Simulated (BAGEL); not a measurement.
# ScF3 (SMILES [F][Sc]([F])[F]): RI-MP2/def2-SVPD (density fitting with qzvpp-jkfit)

What is the energy change on altering one bond length of ScF3 at RI-MP2/def2-SVPD (density fitting with qzvpp-jkfit)? 

The calculation is run with BAGEL 1.2.2.

2 further runs of the same task are left out: 1 that didn't finish, 1 set aside as unsound or not needed.

### 1 The system as given

ScF3 has 4 atoms, charge 0, and is taken as a singlet. As SMILES, `[F][Sc]([F])[F]`. The shape is that of a PBE0-D4/def2-TZVP optimisation.

Bond lengths: F1–Sc2 1.838 Å, Sc2–F3 1.838 Å, Sc2–F4 1.838 Å. Angles: F1–Sc2–F3 120.0°, F1–Sc2–F4 120.0°, F3–Sc2–F4 120.0°.

### 2 A single-point energy at RI-MP2/def2-SVPD (density fitting with qzvpp-jkfit)

The input, input.json:

```json
{ "bagel" : [

{
  "title" : "molecule",
  "basis" : "def2-svpd.json",
  "df_basis" : "qzvpp-jkfit",
  "angstrom" : true,
  "geometry" : [
    { "atom" : "F", "xyz" : [       0.863200,       0.327000,       1.588200 ] },
    { "atom" : "Sc", "xyz" : [       0.014000,      -0.014900,      -0.005100 ] },
    { "atom" : "F", "xyz" : [      -0.169100,      -1.745500,      -0.595100 ] },
    { "atom" : "F", "xyz" : [      -0.652500,       1.373000,      -1.008300 ] }
  ]
},

{ "title" : "hf" },

{ "title" : "mp2", "ncore" : 8 }

]}
```

The basis set def2-SVPD is read from a file made from the Basis Set Exchange's data (not shown).

On the command line:

```bash
$ BAGEL_NUM_THREADS=1 BAGEL input.json > input.out
```

Log:

```text
* using 1 threads per process

  ===============================================================
  ===============================================================

  *** Geometry ***

  { "atom" : "F", "xyz" : [      1.631212,      0.617940,      3.001263 ] },
  { "atom" : "Sc", "xyz" : [      0.026456,     -0.028157,     -0.009638 ] },
  { "atom" : "F", "xyz" : [     -0.319553,     -3.298517,     -1.124576 ] },
  { "atom" : "F", "xyz" : [     -1.233046,      2.594594,     -1.905411 ] },

  Number of auxiliary basis functions:      495

  Since a DF basis is specified, we compute 2- and 3-index integrals:
    o Being stored without compression. Storage requirement is 0.042 GB

  Number of basis functions:      103
  Number of electrons      :       48

    * METHOD: MOLECULE                             0.23

  *** RHF ***

  === Nuclear Repulsion ===
   203.6832280645

      * DIIS with orbital gradients will be used.

  === RHF iteration (def2-svpd.json) ===
      0      -1057.40568675          0.02987895           0.09
      1      -1057.60845290          0.02810439           0.09
      2      -1058.03299823          0.00107999           0.09
      3      -1058.03408476          0.00023115           0.09
      4      -1058.03416906          0.00006178           0.09
      5      -1058.03417770          0.00001684           0.09
      6      -1058.03417837          0.00000359           0.09
      7      -1058.03417839          0.00000072           0.09
      8      -1058.03417839          0.00000031           0.09
      9      -1058.03417839          0.00000009           0.09
     10      -1058.03417839          0.00000001           0.09
     11      -1058.03417839          0.00000001           0.09
    * SCF iteration converged.

    * Permanent dipole moment:
           (   -0.000541,    -0.000817,     0.000092) a.u.

    * METHOD: HF                                   1.26

  *** RHF ***

  === Nuclear Repulsion ===
   203.6832280645

      * DIIS with orbital gradients will be used.

  === RHF iteration (def2-svpd.json) ===
      0      -1058.03417839          0.00000000           0.09
    * SCF iteration converged.

    * Permanent dipole moment:
           (   -0.000541,    -0.000817,     0.000092) a.u.

  === DF-MP2 calculation ===

    * freezing 8 orbitals
    * 3-index integral transformation done
    * assembly done

      MP2 correlation energy:   -0.8246410476      0.08

      MP2 total energy:       -1058.8588194396

    * METHOD: MP2                                  0.27

  ===============================================================
```

It took 1.9 s on 1 thread of Arm Neoverse V2, shared host; peak memory 0.14 GiB.

### 3 The distorted shape at the same level

The input, mp2.json:

```json
{ "bagel" : [

{
  "title" : "molecule",
  "basis" : "def2-svpd.json",
  "df_basis" : "qzvpp-jkfit",
  "angstrom" : true,
  "geometry" : [
    { "atom" : "F", "xyz" : [       1.287779,       0.497941,       2.384810 ] },
    { "atom" : "Sc", "xyz" : [       0.014000,      -0.014900,      -0.005100 ] },
    { "atom" : "F", "xyz" : [      -0.169100,      -1.745500,      -0.595100 ] },
    { "atom" : "F", "xyz" : [      -0.652500,       1.373000,      -1.008300 ] }
  ]
},

{ "title" : "hf" },

{ "title" : "mp2", "ncore" : 8 }

]}
```

The basis set def2-SVPD is read from a file made from the Basis Set Exchange's data (not shown).

On the command line:

```bash
$ BAGEL_NUM_THREADS=1 BAGEL mp2.json > mp2.out
```

Log:

```text
* using 1 threads per process

  ===============================================================
  ===============================================================

  *** Geometry ***

  { "atom" : "F", "xyz" : [      2.433550,      0.940972,      4.506638 ] },
  { "atom" : "Sc", "xyz" : [      0.026456,     -0.028157,     -0.009638 ] },
  { "atom" : "F", "xyz" : [     -0.319553,     -3.298517,     -1.124576 ] },
  { "atom" : "F", "xyz" : [     -1.233046,      2.594594,     -1.905411 ] },

  Number of auxiliary basis functions:      495

  Since a DF basis is specified, we compute 2- and 3-index integrals:
    o Being stored without compression. Storage requirement is 0.042 GB

  Number of basis functions:      103
  Number of electrons      :       48

    * METHOD: MOLECULE                             0.23

  *** RHF ***

  === Nuclear Repulsion ===
   180.0125112545

      * DIIS with orbital gradients will be used.

  === RHF iteration (def2-svpd.json) ===
      0      -1057.22113377          0.03056901           0.09
      1      -1057.20254172          0.03620935           0.09
      2      -1057.91997413          0.00238719           0.08
      3      -1057.92332296          0.00105690           0.08
      4      -1057.92421714          0.00025443           0.09
      5      -1057.92429487          0.00005970           0.09
      6      -1057.92430404          0.00002041           0.08
      7      -1057.92430513          0.00000671           0.09
      8      -1057.92430520          0.00000386           0.09
      9      -1057.92430522          0.00000099           0.09
     10      -1057.92430522          0.00000044           0.09
     11      -1057.92430522          0.00000018           0.09
     12      -1057.92430522          0.00000006           0.09
     13      -1057.92430522          0.00000002           0.09
     14      -1057.92430522          0.00000001           0.09
    * SCF iteration converged.

    * Permanent dipole moment:
           (    0.973151,     0.391236,     1.826899) a.u.

    * METHOD: HF                                   1.48

  *** RHF ***

  === Nuclear Repulsion ===
   180.0125112545

      * DIIS with orbital gradients will be used.

  === RHF iteration (def2-svpd.json) ===
      0      -1057.92430522          0.00000000           0.09
    * SCF iteration converged.

    * Permanent dipole moment:
           (    0.973151,     0.391236,     1.826899) a.u.

  === DF-MP2 calculation ===

    * freezing 8 orbitals
    * 3-index integral transformation done
    * assembly done

      MP2 correlation energy:   -0.8331378210      0.08

      MP2 total energy:       -1058.7574430418

    * METHOD: MP2                                  0.27

  ===============================================================
```

It took 2.1 s on 1 thread of Arm Neoverse V2, shared host; peak memory 0.14 GiB.

### 4 What came out

At RI-MP2/def2-SVPD (density fitting with qzvpp-jkfit), 8 core orbitals frozen:

| quantity | value |
| --- | --- |
| first shape: total energy | -1058.85882 Eh |
| first shape: correlation energy (8 core orbitals frozen) | -824.6 mEh |
| distorted shape: total energy | -1058.75744 Eh |
| distorted shape: correlation energy (8 core orbitals frozen) | -833.1 mEh |
| energy change with the F1–Sc2 bond stretched from 1.838 to 2.756 Å | 2.759 eV |

With the F1–Sc2 bond stretched from 1.838 to 2.756 Å the energy rises by 2.76 eV (64 kcal/mol). The first shape isn't relaxed at this level, so the change isn't measured from a minimum. 
